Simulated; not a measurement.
**interstitial B in Si: molecular dynamics**

The plan is to see whether the interstitial stays in its void or moves on. The start is relaxed first. Runs: 150 steps of 1.5 fs under a Nosé-Hoover thermostat at 600 K; 100 steps of 1 fs under a Nosé-Hoover thermostat at 840 K. The host cell (diamond) has 16 atoms; the extra atom is the last.

Method: DFT PBE, plane waves, PAW, scalar-relativistic, collinear spin.

## (1) Starting point

The cell holds 17 atoms (BSi16): a = 7.679 Å, b = 7.679 Å, c = 7.679 Å, α = 60.00°, β = 60.00°, γ = 60.00°.

As a file:

```
Si B
1.0
     0.00000    5.43000    5.43000
     5.43000    0.00000    5.43000
     5.43000    5.43000    0.00000
Si B
16 1
Cartesian
  0.0000 0.0000 0.0000
  1.3575 1.3575 1.3575
  2.7150 2.7150 0.0000
  4.0725 4.0725 1.3575
  2.7150 0.0000 2.7150
  4.0725 1.3575 4.0725
  5.4300 2.7150 2.7150
  6.7875 4.0725 4.0725
  0.0000 2.7150 2.7150
  1.3575 4.0725 4.0725
  2.7150 5.4300 2.7150
  4.0725 6.7875 4.0725
  2.7150 2.7150 5.4300
  4.0725 4.0725 6.7875
  5.4300 5.4300 5.4300
  6.7875 6.7875 6.7875
  6.0718 8.8022 6.1489
```

## (2) Relaxing the start

input.yaml

```yaml
crystal:
  lattice:
    - [0.0, 5.43, 5.43]
    - [5.43, 0.0, 5.43]
    - [5.43, 5.43, 0.0]
  atoms:
    - { symbol: Si, position: [0.0, 0.0, 0.0] }
    - { symbol: Si, position: [0.125, 0.125, 0.125] }
    - { symbol: Si, position: [0.0, 0.0, 0.5] }
    - { symbol: Si, position: [0.125, 0.125, 0.625] }
    - { symbol: Si, position: [0.0, 0.5, 0.0] }
    - { symbol: Si, position: [0.125, 0.625, 0.125] }
    - { symbol: Si, position: [0.0, 0.5, 0.5] }
    - { symbol: Si, position: [0.125, 0.625, 0.625] }
    - { symbol: Si, position: [0.5, 0.0, 0.0] }
    - { symbol: Si, position: [0.625, 0.125, 0.125] }
    - { symbol: Si, position: [0.5, 0.0, 0.5] }
    - { symbol: Si, position: [0.625, 0.125, 0.625] }
    - { symbol: Si, position: [0.5, 0.5, 0.0] }
    - { symbol: Si, position: [0.625, 0.625, 0.125] }
    - { symbol: Si, position: [0.5, 0.5, 0.5] }
    - { symbol: Si, position: [0.625, 0.625, 0.625] }
    - { symbol: B, position: [0.8176162, 0.3147812, 0.8034204], spin: 1.0 }
magnetization:
  spin_polarized: true
basis:
  ecutwfc: 420.0
kpoints:
  mp_grid: { grid: [2, 2, 2] }
hamiltonian:
  xc: pbe
  pseudopotentials: { kind: paw, paw: { folder: soft_1 } }
scf:
  occupations: { method: fermi_dirac, width: 0.05 }
  lower_state_search: "off"
relax:
  f_tol: 0.08
  max_steps: 25
  adjacent_minimum: "off"
```

Launch:

```console
> dft run input.yaml --threads 1 --pin off --max-ram 3072MiB --backend cpu --events-out ev --progress --plain --runs-dir out
```

What it wrote (excerpt; [...] marks lines left out):

```text
Warning: RAYON_NUM_THREADS=1 ignored (pool sized by the plan → 1); use --threads N
[...]
Pseudopotentials: kind: paw
Pseudopotential: Si, paw, valence charge 4, recommended cutoff 420 eV (normal), <dir>
Pseudopotential: B, paw, valence charge 3, recommended cutoff 420 eV (normal), <dir>
Functional definition: PBE
[...]
Crystal: 17 atoms, lattice volume = 320.206 Å³
Basis set: ecut = 420 eV, 6231 PW (Γ), exchange–correlation on 108×108×108 points (8 copies of the dense FFT grid, shifted against one another)
Bands: 51, of which v1, the nominal top of the filled ones, is band 34 counted from 1 (33 counted from 0)
Symmetry: 1 space group operations
Space group: P1 (ITA 1), of the structure as read, at distance tolerance 6.8e-5 Å
Magnetic group: BNS 1.1 (UNI 1), of the structure as read, at distance tolerance 6.8e-5 Å
k-points: 8
[...]
spin-set hold released at iteration 8 (site moments contracting): the magnetisation degrees of freedom join the quasi-Newton model from the next iteration; the mixer history was flushed
[...]
WARN: the starting moments were not kept: the SCF closed with an absolute magnetisation of 9.5e-4 μB, where they sum to 1 μB in size (1 site). That is at most 0.1 of that sum. Measured as dr2_m measures the in/out step, that magnetisation stands 6.1e-8 eV from none, at or under the [...]
relax step   1: F+E_penalty+E_count = -10323.99025797 eV  Δ(F+E_penalty+E_count) = +0.000e0 eV  max|allowed force component| = 5.245e-1 eV/Å  Δτ_max = 0.0000 Å  (16 SCF iters, dr2 threshold 1.00e-4 eV, accepted)
[...]
Starting moments: Σ|m| = 1 μB on 1 of 17 sites; this step starts from the density that it was given
[...]
SCF iter   1: F=—  HF=-10324.134453 eV  |F-HF|=—  |Δ(HF+E_count)|=         —  Δρ=1.29e-3 (↑1.29e-3 ↓1.29e-3)  dr2=3.56e-2  dr2_m=8.83e-6  M=0.001 μB ∫|m|=0.004 μB  β_m=0.30  ethr=5.10e-5  ⟨swp⟩=2.1  Hψ=2884  notcnv=0  defer=124
```

## (3) The log goes on: start relaxed

Output, continued:

```text
preconditioner: auto → Kerker (q_TF=auto, 2.102 Å⁻¹)  [metal: Δε(μ)=0.023 eV  Ē_g=7.999 eV  σ=0.050 eV  W_gap=0.11  n_scr=58 (ndim 8)  ℏωp=17.0 eV  f_vac=0.000  D(μ)=7.53/eV (n_scr^D=58)]
spin=Collinear: Kerker preconditioning applied to the charge; magnetization (m = ρ↑ − ρ↓) channel mixes plain (no charge-response kernel on spin).
SCF iter   2: F=—  HF=-10324.130758 eV  |F-HF|=—  |Δ(HF+E_count)|=   3.69e-3  Δρ=9.34e-4 (↑9.28e-4 ↓9.34e-4)  dr2=1.70e-2  dr2_m=5.21e-6  M=0.001 μB ∫|m|=0.003 μB  β_m=0.65  ethr=5.10e-5  ⟨swp⟩=1.0  Hψ=692  notcnv=0  defer=124
SCF iter   3: F=—  HF=-10324.127222 eV  |F-HF|=—  |Δ(HF+E_count)|=   3.54e-3  Δρ=1.68e-4 (↑1.68e-4 ↓1.68e-4)  dr2=9.71e-4  dr2_m=2.56e-7  M=0.001 μB ∫|m|=0.001 μB  β_m=0.77  ethr=2.53e-5  ⟨swp⟩=2.9  Hψ=1082  notcnv=0  defer=124
SCF iter   4: F=—  HF=-10324.127066 eV  |F-HF|=—  |Δ(HF+E_count)|=   1.56e-4  Δρ=5.43e-5 (↑5.42e-5 ↓5.43e-5)  dr2=1.72e-4  dr2_m=1.49e-8  M=0.000 μB ∫|m|=0.001 μB  β_m=0.88  ethr=1.45e-6  ⟨swp⟩=2.9  Hψ=1138  notcnv=0  defer=124
SCF iter   5: F=-10324.127043 eV  HF=-10324.127044 eV  |F-HF|=9.48e-7  |Δ(HF+E_count)|=   2.25e-5  Δρ=1.34e-5 (↑1.33e-5 ↓1.34e-5)  dr2=5.51e-6  dr2_m=1.37e-9  M=0.000 μB ∫|m|=0.000 μB  ethr=2.57e-8  ⟨swp⟩=3.0  Hψ=2940  notcnv=0
the starting moments were not kept: the SCF closed with an absolute magnetisation of 3.3e-4 μB, where they sum to 1 μB in size (1 site). That is at most 0.1 of that sum. Measured as dr2_m measures the in/out step, that magnetisation stands 3.6e-9 eV from none, at or under the dr2_threshold of 1.7e-5 eV: it is no larger than a step whose dr2_m would equal this threshold.
SCF 2 converged in 5 iterations: F = -10324.127043 eV  dr2 = 5.51e-6
relax step   2: F+E_penalty+E_count = -10324.12704297 eV  Δ(F+E_penalty+E_count) = -1.368e-1 eV  max|allowed force component| = 1.471e-1 eV/Å  Δτ_max = 0.0469 Å  (5 SCF iters, dr2 threshold 1.72e-5 eV, accepted)
SCF iter   1: F=—  HF=-10324.136978 eV  |F-HF|=—  |Δ(HF+E_count)|=         —  Δρ=4.66e-4 (↑4.51e-4 ↓4.66e-4)  dr2=5.83e-3  dr2_m=6.66e-6  M=0.001 μB ∫|m|=0.004 μB  β_m=0.30  ethr=4.34e-5  ⟨swp⟩=3.5  Hψ=1997  notcnv=0  defer=124
preconditioner: auto → Kerker (q_TF=auto, 2.102 Å⁻¹)  [metal: Δε(μ)=0.016 eV  Ē_g=8.004 eV  σ=0.050 eV  W_gap=0.08  n_scr=58 (ndim 8)  ℏωp=17.0 eV  f_vac=0.000  D(μ)=7.54/eV (n_scr^D=58)]
spin=Collinear: Kerker preconditioning applied to the charge; magnetization (m = ρ↑ − ρ↓) channel mixes plain (no charge-response kernel on spin).
SCF iter   2: F=—  HF=-10324.136381 eV  |F-HF|=—  |Δ(HF+E_count)|=   5.97e-4  Δρ=3.22e-4 (↑3.10e-4 ↓3.22e-4)  dr2=2.47e-3  dr2_m=3.91e-6  M=0.001 μB ∫|m|=0.003 μB  β_m=0.59  ethr=8.70e-6  ⟨swp⟩=1.0  Hψ=944  notcnv=0  defer=124
SCF iter   3: F=—  HF=-10324.135955 eV  |F-HF|=—  |Δ(HF+E_count)|=   4.26e-4  Δρ=6.32e-5 (↑6.20e-5 ↓6.32e-5)  dr2=7.01e-5  dr2_m=3.25e-7  M=0.001 μB ∫|m|=0.002 μB  β_m=0.73  ethr=3.69e-6  ⟨swp⟩=2.1  Hψ=926  notcnv=0  defer=124
SCF iter   4: F=—  HF=-10324.135915 eV  |F-HF|=—  |Δ(HF+E_count)|=   4.07e-5  Δρ=1.56e-5 (↑1.56e-5 ↓1.49e-5)  dr2=1.09e-5  dr2_m=3.10e-8  M=0.001 μB ∫|m|=0.001 μB  β_m=0.86  ethr=1.05e-7  ⟨swp⟩=2.4  Hψ=1141  notcnv=0  defer=124
SCF iter   5: F=—  HF=-10324.135913 eV  |F-HF|=—  |Δ(HF+E_count)|=   1.24e-6  Δρ=4.77e-6 (↑4.45e-6 ↓4.77e-6)  dr2=9.41e-7  dr2_m=2.00e-9  M=0.001 μB ∫|m|=0.001 μB  β_m=0.93  ethr=1.63e-8  ⟨swp⟩=2.1  Hψ=1046  notcnv=0  defer=124
iter 6 did not close the SCF: its close was put off for a magnetic moment that had not settled (scf_convergence_deferred on its scf_iter line)
SCF iter   6: F=-10324.135913 eV  HF=-10324.135913 eV  |F-HF|=7.73e-9  |Δ(HF+E_count)|=   1.20e-8  Δρ=1.30e-6 (↑1.26e-6 ↓1.30e-6)  dr2=3.24e-8  dr2_m=5.51e-10  M=0.000 μB ∫|m|=0.000 μB  β_m=0.97  ethr=1.49e-10  ⟨swp⟩=3.0  Hψ=3030  notcnv=0
iter 7 did not close the SCF: its close was put off for a magnetic moment that had not settled (scf_convergence_deferred on its scf_iter line)
SCF iter   7: F=-10324.135913 eV  HF=-10324.135913 eV  |F-HF|=1.83e-9  |Δ(HF+E_count)|=   1.39e-8  Δρ=4.35e-7 (↑4.35e-7 ↓3.96e-7)  dr2=2.33e-9  dr2_m=2.26e-10  M=0.000 μB ∫|m|=0.000 μB  β_m=0.98  ethr=4.83e-11  ⟨swp⟩=2.0  Hψ=2295  notcnv=0
iter 8 did not close the SCF: its close was put off for a magnetic moment that had not settled (scf_convergence_deferred on its scf_iter line)
SCF iter   8: F=-10324.135913 eV  HF=-10324.135913 eV  |F-HF|=2.91e-10  |Δ(HF+E_count)|=   3.02e-9  Δρ=2.01e-7 (↑2.01e-7 ↓1.94e-7)  dr2=1.15e-10  dr2_m=9.84e-11  M=0.000 μB ∫|m|=0.000 μB  β_m=0.99  ethr=3.47e-12  ⟨swp⟩=1.0  Hψ=2125  notcnv=0
SCF iter   9: F=-10324.135913 eV  HF=-10324.135913 eV  |F-HF|=8.91e-11  |Δ(HF+E_count)|=  6.53e-10  Δρ=1.24e-7 (↑1.19e-7 ↓1.24e-7)  dr2=4.98e-12  dr2_m=4.24e-11  M=0.000 μB ∫|m|=0.000 μB  ethr=1.00e-12  ⟨swp⟩=1.0  Hψ=2115  notcnv=0
the starting moments were not kept: the SCF closed with an absolute magnetisation of 1.3e-4 μB, where they sum to 1 μB in size (1 site). That is at most 0.1 of that sum. Measured as dr2_m measures the in/out step, that magnetisation stands 5.7e-10 eV from none, at or under the dr2_threshold of 1.0e-7 eV: it is no larger than a step whose dr2_m would equal this threshold.
SCF 3 converged in 9 iterations: F = -10324.135913 eV  dr2 = 4.98e-12
relax step   3: F+E_penalty+E_count = -10324.13591346 eV  Δ(F+E_penalty+E_count) = -8.870e-3 eV  max|allowed force component| = 4.576e-2 eV/Å  Δτ_max = 0.0165 Å  (9 SCF iters, accepted)
SCF converged after 9 iterations
Magnetization: 0.0001 μB (33.5001 up, 33.4999 down)
Absolute magnetization: 0.0001 μB (∫|ρ↑−ρ↓|, with the PAW one-centre terms)
Spin contamination: 0.0000 ħ² per cell (⟨S²⟩ above its minimum at these occupations)
Per-site moments (μB) at R_I (Å): [(3.388010905816009e-6, 0.9299520797857777), (1.8587479493712126e-7, 0.9596659970041549), (2.3130024158718152e-7, 0.9588922001335503), (2.949358513263189e-6, 0.9118649934703037), (-7.938511110281676e-8, 0.9628981219960814), (7.587101073281918e-6, 0.9669811331262614), (2.9192688978824333e-6, 0.9079206210956325), (1.6469001040615241e-7, 0.958536567489081), (2.497737808865584e-7, 0.9602211885059266), (3.5413138945385724e-6, 0.9402800657719231), (7.1312263735380974e-6, 0.9670587027186036), (-7.966126898681156e-8, 0.962842292853867), (3.512741662830067e-6, 0.9358089039322711), (1.906618225391501e-7, 0.9599417837132678), (2.3474868592385513e-7, 0.9591615080853163), (3.0606415667509906e-6, 0.9172401069079765), (1.9172125368206727e-5, 0.9079206210956325)]
Free energy (F): -10324.135913 eV
Harris-Foulkes:  -10324.135913 eV  (|F-HF|=8.91e-11)
Internal energy: -10324.082208 eV  (E = F + TS)
E sigma→0 (E₀):  -10324.109061 eV
Entropy (-TS):   -0.053706 eV (-3.159 meV/atom)
Fermi energy:    6.779195 eV
--- Per-component energies (eV) ---
  E_band       = 93.738389
  E_kinetic    = 702.149418
  E_local      = -435.934628  (includes V_loc(G=0)·N_el)
  E_nonlocal   = 373.003446
  E_hartree    = 142.601431
  E_xc         = -935.691415
  E_vxc        = -802.252643  (∫ρ·V_xc dr)
  E_paw        = -8263.639082  (= ΣΔE_a)
  E_vpaw       = -28.430670  (= ΣTr[D̂ρ^β])
  E_aug_tail   = 0.000604  (compensation charges beyond the density's cutoff)
  E_ewald      = -1906.571981
  E_smearing   = -0.053706  (= −TS)
  E_closure    = 0.000000  (closes the sum)
  Σ components = -10324.135913   (vs F -10324.135913, Δ=0.00e0)
--- Forces (eV/Å), atoms counted from 1 ---
  atom   1  Si    -0.00318576    -0.03415014     0.00991758
  atom   2  Si     0.00315233     0.00385174     0.00927956
  atom   3  Si    -0.00541882    -0.01114428    -0.00592632
  atom   4  Si     0.01430436    -0.00419201     0.00672222
  atom   5  Si     0.01908120     0.01822721     0.01481072
  atom   6  Si     0.01499143     0.01331045     0.00546731
  atom   7  Si    -0.00771235    -0.00486755    -0.01024629
  atom   8  Si     0.00916878     0.01043471     0.00546919
  atom   9  Si    -0.00563026    -0.00438297    -0.00366717
  atom  10  Si    -0.00723666    -0.00480829     0.03217994
  atom  11  Si    -0.00649747    -0.00857088    -0.01563735
  atom  12  Si    -0.01594964    -0.01680079    -0.02029372
  atom  13  Si    -0.03518961    -0.00107079     0.00914920
  atom  14  Si     0.00346243     0.00305831     0.00793690
  atom  15  Si    -0.01091071    -0.00508153    -0.00446443
  atom  16  Si    -0.00831672     0.02181986     0.00506711
  atom  17  B      0.04188749     0.02436695    -0.04576440
  max |Σ_I F_I| component: 5.76e-8 eV/Å
--- Relaxed structure (3 steps of the walk, 3 accepted, 0 SCFs on fresh bases) ---
  F+E_penalty+E_count = -10324.13591346 eV   max|allowed force component| = 4.576e-2 eV/Å
  atoms:
    - { symbol: Si, position: [-0.00018799167446590347, 0.005177640756882374, 0.0012381819615489868] }
    - { symbol: Si, position: [0.12649607931350126, 0.1258091922142786, 0.12494936381869046] }
    - { symbol: Si, position: [-0.0004260199917621681, -0.0007530600717408591, 0.49794246026074973] }
    - { symbol: Si, position: [0.11946892450315658, 0.12348390294578901, 0.6245333481886188] }
    - { symbol: Si, position: [-0.0018852526546614679, 0.4980162684643805, -0.0024193117133211872] }
    - { symbol: Si, position: [0.12234830907736255, 0.6224541077815806, 0.12278240787886846] }
    - { symbol: Si, position: [0.0010218994678961035, 0.5012664597464213, 0.5056362366013711] }
    - { symbol: Si, position: [0.12674840080356703, 0.6264071186637121, 0.625355510949454] }
    - { symbol: Si, position: [0.4996824028192596, -0.0006058698215359037, -0.0009911147168559786] }
    - { symbol: Si, position: [0.624351090817518, 0.1246654912735638, 0.12031961341953895] }
    - { symbol: Si, position: [0.5023838671736898, 0.002439327075650921, 0.502758246945169] }
    - { symbol: Si, position: [0.6273946111828955, 0.1272703087485083, 0.6268196457419761] }
    - { symbol: Si, position: [0.50493250977766, 0.4998894358685147, 0.0010712414047487906] }
    - { symbol: Si, position: [0.6259025780095993, 0.6261666983845997, 0.12496158190319684] }
    - { symbol: Si, position: [0.49962504056398416, 0.4994437140578578, 0.4980316578005751] }
    - { symbol: Si, position: [0.6235136272921086, 0.6195362103079948, 0.6248776582401635] }
    - { symbol: B, position: [0.8162461235186917, 0.31411425360354306, 0.8055536713155076] }
```

It took 70 s on 1 thread of Arm Neoverse V1, shared host; peak memory 0.66 GiB.

Step by step:

```tsv
step	energy from step 1 (eV/cell)	largest force component (eV/Å)
1	0.0000	0.5245
2	-0.1368	0.1471
3	-0.1457	0.0458
```

Step 1 is the start.

Largest move: Si7, 0.05 Å.

(Part 1 of 3 ends here.)
